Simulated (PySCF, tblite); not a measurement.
# C₉H₁₃As: changes of charge, electronic excitations, part 2 of 2

tblite 0.8.0 and PySCF 2.14.0. Atoms count from 0.

## 9. Optimising the geometry at PBE0-D3(BJ)/def2-SVP

This step treats C9H13As+ (doublet), labelled `C[As+](C)Cc1ccccc1` (the label fixes atoms and charge, not where charge and spin sit).

The job: settings as JSON, then the geometry in Å.

```
{"job": {"xc": "PBE0", "basis": "def2-SVP", "d3": "d3bj", "grid": 1, "kind": "geom"}, "charge": 1, "multiplicity": 2}
C      1.550375     1.857348    -0.375026
As     1.883789     0.420450     0.915151
C      3.601346    -0.251137     0.257194
C      0.619318    -1.097808     0.304015
C     -0.776256    -0.682454     0.266832
C     -1.337358    -0.146973    -0.908327
C     -2.672808     0.186211    -0.954642
C     -3.471809     0.025846     0.176235
C     -2.923750    -0.476479     1.356785
C     -1.592558    -0.820742     1.405944
H      1.717199     1.491929    -1.388707
H      2.243527     2.676106    -0.184918
H      0.535176     2.238822    -0.283760
H      3.579122    -0.351018    -0.828556
H      4.393345     0.449644     0.519978
H      3.837927    -1.213446     0.708485
H      1.023218    -1.321823    -0.686106
H      0.804993    -1.912452     1.003733
H     -0.717318    -0.033556    -1.786977
H     -3.102479     0.575135    -1.864546
H     -4.514845     0.299603     0.141261
H     -3.545391    -0.593350     2.230326
H     -1.158631    -1.209138     2.317002
```

The log of the run:

```text
step   0  E = -2585.18201304  max force = 0.019837
step   1  E = -2585.18667361  max force = 0.007475
step   2  E = -2585.18721573  max force = 0.005228
step   3  E = -2585.18763134  max force = 0.007476
step   4  E = -2585.18817925  max force = 0.003863
step   5  E = -2585.18837896  max force = 0.001397
step   6  E = -2585.18848324  max force = 0.001252
step   7  E = -2585.18859099  max force = 0.001703
step   8  E = -2585.18869483  max force = 0.001806
step   9  E = -2585.18877388  max force = 0.002635
step  10  E = -2585.18909707  max force = 0.001436
step  11  E = -2585.18961755  max force = 0.002464
step  12  E = -2585.19050724  max force = 0.003857
step  13  E = -2585.19072549  max force = 0.006720
step  14  E = -2585.19177405  max force = 0.003608
step  15  E = -2585.19255291  max force = 0.004896
step  16  E = -2585.19375421  max force = 0.004546
step  17  E = -2585.19436705  max force = 0.002429
step  18  E = -2585.19458735  max force = 0.001128
step  19  E = -2585.19465654  max force = 0.000690
step  20  E = -2585.19471482  max force = 0.000422
step  21  E = -2585.19472815  max force = 0.000539
step  22  E = -2585.19475832  max force = 0.000632
step  23  E = -2585.19478156  max force = 0.000574
step  24  E = -2585.19479522  max force = 0.000240
optimisation converged
```

It took 39 min on 1 thread of Arm Neoverse N1, shared host; peak memory 1.5 GiB.

Along the way:

```csv
step,energy from step 0 (eV),largest force component (eV/Å)
0,0.0000,1.0201
1,-0.1268,0.3844
2,-0.1416,0.2688
3,-0.1529,0.3844
4,-0.1678,0.1986
5,-0.1732,0.0718
6,-0.1761,0.0644
7,-0.1790,0.0876
8,-0.1818,0.0929
9,-0.1840,0.1355
10,-0.1928,0.0738
11,-0.2069,0.1267
12,-0.2311,0.1983
13,-0.2371,0.3456
14,-0.2656,0.1855
15,-0.2868,0.2518
16,-0.3195,0.2338
17,-0.3362,0.1249
18,-0.3422,0.0580
19,-0.3440,0.0355
20,-0.3456,0.0217
21,-0.3460,0.0277
22,-0.3468,0.0325
23,-0.3474,0.0295
24,-0.3478,0.0123
```

Close pairs (by a distance rule), those that changed most:

```csv
bond,before (Å),after (Å),change (Å)
As1–C3,2.068,1.985,-0.084
C0–As1,1.960,1.928,-0.031
As1–C2,1.958,1.928,-0.030
C3–C4,1.457,1.481,+0.024
C8–H21,1.079,1.092,+0.013
C7–H20,1.079,1.092,+0.013
C6–H19,1.079,1.092,+0.013
C9–H22,1.081,1.093,+0.012
```

The end geometry stands in the next job.

```csv
at the end point,value
"rotational constants (GHz, main isotopes)","1.899, 0.616, 0.566"
⟨S²⟩,0.759
```

## 10. Single point (C₉H₁₃As): wB97X-D3(BJ)/ma-def2-SVP

Geometry: PBE0-D3(BJ)/def2-SVP, that of another charge or spin state.

The job: settings as JSON, then the geometry in Å.

```
{"job": {"kind": "sp", "xc": "wB97X", "basis": "ma-def2-SVP", "d3": "d3bj", "grid": 2}, "charge": 0, "multiplicity": 1}
C      1.699133     1.513911     1.485264
As     2.168384    -0.111523     0.559626
C      2.195893     0.331726    -1.316981
C      0.796577    -1.502840     0.907075
C     -0.466715    -0.914904     0.406519
C     -0.863529    -1.109540    -0.932946
C     -2.039676    -0.544889    -1.404289
C     -2.831733     0.234021    -0.553248
C     -2.449686     0.434691     0.777990
C     -1.274728    -0.128601     1.254111
H      0.770963     1.928950     1.065959
H      2.520437     2.230676     1.341296
H      1.577912     1.311589     2.557725
H      1.239065     0.788421    -1.609610
H      3.012159     1.050185    -1.479506
H      2.384223    -0.572466    -1.911068
H      1.126237    -2.402545     0.370452
H      0.817186    -1.688299     1.989493
H     -0.254206    -1.731371    -1.594347
H     -2.352573    -0.717399    -2.436119
H     -3.756654     0.679066    -0.926880
H     -3.081463     1.024923     1.444951
H     -0.986547     0.014443     2.299047
```

The log of the run:

```text
coarse grid: 86088 points
cycle   1  E = -2586.2323336545  dE =  1.001e+00  |g| = 3.224e-01  |ddm| = 9.847e+00
cycle   2  E = -2586.2637180843  dE = -3.138e-02  |g| = 1.537e-01  |ddm| = 1.756e+00
cycle   3  E = -2586.2675239281  dE = -3.806e-03  |g| = 6.044e-02  |ddm| = 4.985e-01
cycle   4  E = -2586.2683449166  dE = -8.210e-04  |g| = 1.647e-02  |ddm| = 3.018e-01
cycle   5  E = -2586.2684268179  dE = -8.190e-05  |g| = 4.477e-03  |ddm| = 8.060e-02
cycle   6  E = -2586.2684351393  dE = -8.321e-06  |g| = 1.482e-03  |ddm| = 2.856e-02
final grid: 183784 points
cycle   7  E = -2586.2684066889  dE = -9.632e-07  |g| = 1.235e-03  |ddm| = 1.337e-02
cycle   8  E = -2586.2684068576  dE = -1.687e-07  |g| = 1.210e-03  |ddm| = 7.423e-03
cycle   9  E = -2586.2684071788  dE = -3.212e-07  |g| = 1.320e-04  |ddm| = 3.652e-03
cycle  10  E = -2586.2684071995  dE = -2.070e-08  |g| = 1.021e-04  |ddm| = 1.206e-03
cycle  11  E = -2586.2684072056  dE = -6.085e-09  |g| = 1.600e-05  |ddm| = 9.390e-04
converged SCF energy = -2586.2684072056
```

Run time: 60 s. Hardware: 1 thread of Arm Neoverse N1, shared host; peak memory 1.6 GiB.

## 11. Single point (C₉H₁₃As+ (doublet), C[As+](C)Cc1ccccc1): wB97X-D3(BJ)/ma-def2-SVP

Geometry: PBE0-D3(BJ)/def2-SVP.

Settings changed since step 10:

```diff
@@ -1,2 +1,2 @@
-{"job": {"kind": "sp", "xc": "wB97X", "basis": "ma-def2-SVP", "d3": "d3bj", "grid": 2}, "charge": 0, "multiplicity": 1}
+{"job": {"kind": "sp", "xc": "wB97X", "basis": "ma-def2-SVP", "d3": "d3bj", "grid": 2}, "charge": 1, "multiplicity": 2}
 C      1.699133     1.513911     1.485264
```

The log of the run:

```text
final grid: 183784 points
cycle   1  E = -2585.9896936389  dE = -2.416e-02  |g| = 1.605e-01  |ddm| = 2.551e+00
cycle   2  E = -2585.9944975895  dE = -4.804e-03  |g| = 1.498e-01  |ddm| = 1.410e+00
cycle   3  E = -2586.0023684182  dE = -7.871e-03  |g| = 1.549e-02  |ddm| = 5.192e-01
cycle   4  E = -2586.0026117176  dE = -2.433e-04  |g| = 6.978e-03  |ddm| = 7.715e-02
cycle   5  E = -2586.0027379144  dE = -1.262e-04  |g| = 4.949e-03  |ddm| = 5.864e-02
cycle   6  E = -2586.0028117416  dE = -7.383e-05  |g| = 1.922e-03  |ddm| = 5.546e-02
cycle   7  E = -2586.0028334948  dE = -2.175e-05  |g| = 1.123e-03  |ddm| = 2.301e-02
cycle   8  E = -2586.0028386490  dE = -5.154e-06  |g| = 5.084e-04  |ddm| = 1.223e-02
cycle   9  E = -2586.0028398195  dE = -1.171e-06  |g| = 2.368e-04  |ddm| = 5.110e-03
cycle  10  E = -2586.0028400390  dE = -2.195e-07  |g| = 1.417e-04  |ddm| = 2.086e-03
cycle  11  E = -2586.0028401124  dE = -7.338e-08  |g| = 7.329e-05  |ddm| = 1.177e-03
cycle  12  E = -2586.0028401318  dE = -1.937e-08  |g| = 5.230e-05  |ddm| = 5.933e-04
cycle  13  E = -2586.0028401461  dE = -1.431e-08  |g| = 3.317e-05  |ddm| = 5.725e-04
cycle  14  E = -2586.0028401551  dE = -9.043e-09  |g| = 2.005e-05  |ddm| = 5.797e-04
converged SCF energy = -2586.0028401551
```

It took 2.2 min on 1 thread of Arm Neoverse N1, shared host; peak memory 1.6 GiB.

## 12. Changes of charge: wB97X-D3(BJ)/ma-def2-SVP

This step combines the energies above: geometries from PBE0-D3(BJ)/def2-SVP, zero-point and thermal terms from GFN2-xTB.

The job: settings as JSON, then the geometry in Å.

```
{"job": {"kind": "rx", "dirs": [1], "geom": {"xc": "PBE0", "basis": "def2-SVP", "d3": "d3bj", "grid": 1}, "level": {"xc": "wB97X", "basis": "ma-def2-SVP", "d3": "d3bj"}}, "charge": 0, "multiplicity": 1}
C      1.495412     1.762161    -0.342487
As     1.802099     0.385011     1.022537
C      3.547985    -0.239396     0.366551
C      0.710648    -1.048144     0.171170
C     -0.741092    -0.691253     0.177471
C     -1.369669    -0.206575    -0.977165
C     -2.709953     0.175856    -0.958500
C     -3.449615     0.081457     0.219023
C     -2.836963    -0.399487     1.376392
C     -1.497567    -0.779077     1.355378
H      1.699014     1.382779    -1.355446
H      2.148008     2.623801    -0.140485
H      0.449809     2.096294    -0.285549
H      3.538999    -0.396707    -0.722657
H      4.319087     0.503643     0.616617
H      3.809379    -1.184110     0.865263
H      1.078631    -1.214300    -0.852769
H      0.899191    -1.962427     0.754863
H     -0.796960    -0.132693    -1.905601
H     -3.179664     0.547770    -1.872275
H     -4.500191     0.379982     0.235402
H     -3.407775    -0.479029     2.304690
H     -1.023175    -1.148809     2.268796
```

Output (the driver's rows laid out field by field):

```text
ionisation and electron attachment, wB97X-D3(BJ)/ma-def2-SVP // PBE0-D3(BJ)/def2-SVP

row 1
  change                  oxidation
  charge                  1
  multiplicity            2
  vertical_ev             8.4701
  vertical_s2             0.772
  formula                 C9H13As
  smiles                  C[As+](C)Cc1ccccc1
  kept                    yes
  pieces                  1
  point_group             C1
  adiabatic_electronic_ev 7.7674
  adiabatic_ev            7.7033
  free_energy_ev          7.6715
  s2                      0.763
  bonds_moved             1 2 1.967 1.928; 0 1 1.963 1.928; 3 4 1.495 1.481; 4 5 1.401 1.411
  spin_on                 1 As 0.696; 7 C 0.105
  charge_moved            1 As 0.41
  vertical_back_ev        7.2264
  relaxation_parent_ev    0.541
  relaxation_ion_ev       0.7027
  reorganisation_ev       1.2437
```

Wall time 54 min (1 thread of Arm Neoverse N1, shared host); peak memory 1.6 GiB.

Energy taken up on oxidation, or given off on reduction (eV; adiabatic with zero-point energy):

```csv
change,product,vertical,adiabatic,free energy,reorganisation,⟨S²⟩
oxidation (multiplicity 2),C[As+](C)Cc1ccccc1,8.47,7.70,7.67,1.24,0.76
```

On oxidation to multiplicity 2 charge changes most on As1 (+0.41 e); the spin sits on As1 (0.70), C7 (0.10); the bond As1–C2 goes from 1.967 to 1.928 Å.

## 13. Electronic excitations: TDDFT B3LYP/def2-SVPD

Settings changed since step 12:

```diff
@@ -1,2 +1,2 @@
-{"job": {"kind": "rx", "dirs": [1], "geom": {"xc": "PBE0", "basis": "def2-SVP", "d3": "d3bj", "grid": 1}, "level": {"xc": "wB97X", "basis": "ma-def2-SVP", "d3": "d3bj"}}, "charge": 0, "multiplicity": 1}
+{"job": {"kind": "uv", "xc": "B3LYP", "basis": "def2-SVPD", "nstates": 6, "ntriplets": 0}, "charge": 0, "multiplicity": 1}
 C      1.495412     1.762161    -0.342487
```

With the program's defaults for keys left out, this is: TDDFT B3LYP/def2-SVPD, vertical, gas phase, core orbitals frozen in the response.

The log of the run:

```text
coarse grid: 86088 points
cycle   1  E = -2586.1169719908  dE =  2.914e-01  |g| = 5.716e-01  |ddm| = 2.271e+01
cycle   2  E = -2586.0775624302  dE =  3.941e-02  |g| = 6.923e-01  |ddm| = 6.173e+00
cycle   3  E = -2586.2002736248  dE = -1.227e-01  |g| = 5.300e-02  |ddm| = 2.581e+00
cycle   4  E = -2586.2008768766  dE = -6.033e-04  |g| = 3.187e-02  |ddm| = 2.712e-01
cycle   5  E = -2586.2011364316  dE = -2.596e-04  |g| = 1.253e-02  |ddm| = 1.272e-01
cycle   6  E = -2586.2011767361  dE = -4.030e-05  |g| = 3.887e-03  |ddm| = 4.284e-02
cycle   7  E = -2586.2011808371  dE = -4.101e-06  |g| = 7.138e-04  |ddm| = 1.361e-02
final grid: 183784 points
cycle   8  E = -2586.2012436529  dE = -1.995e-07  |g| = 1.091e-03  |ddm| = 4.531e-02
cycle   9  E = -2586.2012427875  dE =  8.654e-07  |g| = 2.032e-03  |ddm| = 8.669e-03
cycle  10  E = -2586.2012439799  dE = -1.192e-06  |g| = 2.188e-04  |ddm| = 5.563e-03
cycle  11  E = -2586.2012439925  dE = -1.263e-08  |g| = 3.413e-05  |ddm| = 7.798e-04
cycle  12  E = -2586.2012439928  dE = -2.733e-10  |g| = 7.729e-06  |ddm| = 1.329e-04
converged SCF energy = -2586.2012439928

Static polarisability (au): isotropic 141.091, principal 106.175 133.339 183.758

Singlet excitations
state   eV       nm        f      main configurations
  1   5.0231    246.8   0.04068   H->L 0.65, H-1->L+1 0.11, H->L+1 0.10
  2   5.1756    239.6   0.05796   H->L+1 0.74, H->L 0.16
  3   5.3942    229.8   0.02376   H-1->L+1 0.32, H-1->L 0.31, H-2->L 0.16
  4   5.7372    216.1   0.10375   H-1->L 0.49, H-1->L+1 0.25, H-2->L+1 0.11
  5   6.0332    205.5   0.03713   H->L+3 0.57, H->L+2 0.39
  6   6.0477    205.0   0.00756   H->L+2 0.53, H->L+3 0.38
```

It took 2.8 min on 1 thread of Arm Neoverse N1, shared host; peak memory 1.5 GiB.

The orbitals next to the gap, with their largest atomic shares:

```csv
orbital,eV,atoms
HOMO−3,-8.61,"C0 26 %, As1 23 %, C2 23 %"
HOMO−2,-7.07,"C8 21 %, C5 21 %, C9 17 %"
HOMO−1,-6.73,"As1 20 %, C4 14 %, C7 14 %"
HOMO,-6.29,"As1 44 %, C3 12 %, C0 7 %"
LUMO,-0.53,"C9 18 %, C6 18 %, C4 14 %"
LUMO+1,-0.43,"C8 21 %, C5 21 %, C4 13 %"
LUMO+2,0.47,"C2 14 %, C0 11 %, H10 7 %"
```

With each of the 6 states as a Gaussian band of 0.4 eV half-width at 1/e, the curve within the window shown has maxima at 217 nm (ε 6,100) L/(mol cm). Beyond the last state computed it falls off for lack of states. The curve at chosen wavelengths:

(nm, ε (L/mol/cm)): (195, 1397), (198, 2166), (202, 3374), (205, 4287), (208, 5083), (212, 5811), (215, 6066), (219, 6079), (222, 5944), (225, 5773), (229, 5574), (232, 5456), (235, 5336), (239, 5105), (242, 4837), (245, 4475), (249, 3864), (252, 3346), (255, 2813), (259, 2135), (262, 1682), (266, 1175), (269, 873), (272, 634), (276, 400), (279, 277)

Further results of this job:

```csv
property,computed
dipole moment (D),0.96
polarisability (Å³),20.91
HOMO–LUMO gap (eV),5.76
−ε(HOMO) (eV),6.29
```

## 14. Spectra of the species

Settings changed since step 13:

```diff
@@ -1,2 +1,2 @@
-{"job": {"kind": "uv", "xc": "B3LYP", "basis": "def2-SVPD", "nstates": 6, "ntriplets": 0}, "charge": 0, "multiplicity": 1}
+{"job": {"kind": "rx", "dirs": [1], "geom": {"xc": "PBE0", "basis": "def2-SVP", "d3": "d3bj", "grid": 1}, "level": {"xc": "wB97X", "basis": "ma-def2-SVP", "d3": "d3bj"}, "spectra": true}, "charge": 0, "multiplicity": 1}
 C      1.495412     1.762161    -0.342487
```

The log of the run:

```text
uv C[As](C)Cc1ccccc1 +0: TDDFT B3LYP/def2-SVPD, vertical, gas phase, core orbitals frozen in the response
```

It took 2.8 min on 1 thread of Arm Neoverse N1, shared host; peak memory 1.5 GiB.

This step only lists the spectra that were run on the species above.

## 15. Outcome

What follows sums up all 2 parts.

```
                                    quantity                                value
   strongest single infrared mode (GFN2-xTB)                 3076 cm⁻¹, 89 km/mol
                zero-point energy (GFN2-xTB)                       117.1 kcal/mol
                                 point group                                   C1
        rotational constants (main isotopes)                 2.41, 0.51, 0.48 GHz
ionisation energy (wB97X-D3(BJ)/ma-def2-SVP)  vertical 8.47 eV, adiabatic 7.70 eV
            lowest singlet (B3LYP/def2-SVPD)          5.02 eV (247 nm), f = 0.041
    brightest single state of those computed          state 4, 5.74 eV, f = 0.104
```

In words: No mode is imaginary among the 63: a minimum at this level. The strongest single mode, at 3076 cm⁻¹, moves mainly H21 and H19. GFN2-xTB is a fitted tight-binding method: band positions and strengths are rough. Its intensities can rank the bands wrongly. Over 4 steps the energy fell by 0.062 eV; of the close pairs, C4–C5 changed most, 1.389 to 1.401 Å (PBE0/def2-SVP). Steps that list no spin-orbit terms leave them out, which matters at and beside the heavy atoms. At wB97X-D3(BJ)/ma-def2-SVP, relaxation with the zero-point term after oxidation moves the energy taken up from 8.47 eV (vertical) to 7.70 eV (adiabatic, with zero-point energy). The first singlet state (HOMO→LUMO 0.65, HOMO−1→LUMO+1 0.11) lies at 5.02 eV and is weak; of the 6 states computed, the strongest absorption comes from state 4 at 5.74 eV.
